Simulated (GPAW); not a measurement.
GaF:

```xyz
2
Lattice="3.1659 0.0000 0.0000 0.0000 3.1659 0.0000 0.0000 0.0000 3.1659" Properties=species:S:1:pos:R:3 pbc="T T T"
Ga    0.0000    0.0000    0.0000
F     1.5830    1.5830    1.5830
```

The cell was built by a generator and needn't be a form met in nature.

- Program: GPAW 26.7.0
- Task: relaxation of cell and atoms
- Functional: RPBE
- Potentials or basis: the program's PAW data sets (release 1.2.1) made for this functional
- Cutoff: 800 eV
- Basis: pw
- k mesh: 8 × 8 × 8
- Occupations: fermi-dirac, width 0.05 eV
- Spin: no spin polarisation

At the start: pressure 1.2 GPa; volume 15.87 Å³/atom.

Problem. Where does the relaxation end?

Solution. Over 3 steps the energy falls by 4.3 meV/atom and the volume is 16.31 Å³/atom (+2.8 %); space group Pm-3m (No. 221, to 0.05 Å).

The path:
| step | energy change (eV) | largest force (eV/Å) | pressure (GPa) | volume (Å³) |
| --- | --- | --- | --- | --- |
| 1 | 0.0000 | 0.0000 | 1.18 | 31.73 |
| 2 | -0.0010 | 0.0000 | 1.07 | 31.81 |
| 3 | -0.0085 | 0.0000 | 0.03 | 32.61 |

Final structure:
```
Ga F
1.0
     3.19486    0.00000    0.00000
     0.00000    3.19486    0.00000
     0.00000    0.00000    3.19486
Ga F
1 1
Cartesian
  0.0000 0.0000 0.0000
  1.5974 1.5974 1.5974
```

Caveat: the data sets keep Ga 3d, Li 1s and Be 1s frozen, and some such compounds lay over 1.5 % in volume off other programs; the real-space grid changes only in steps as the cell moves.

The RPBE cell relaxation behind this (2 atoms in its input) took 42 s of wall time on one thread of Arm Neoverse V1. The host was shared, so the time is rough.
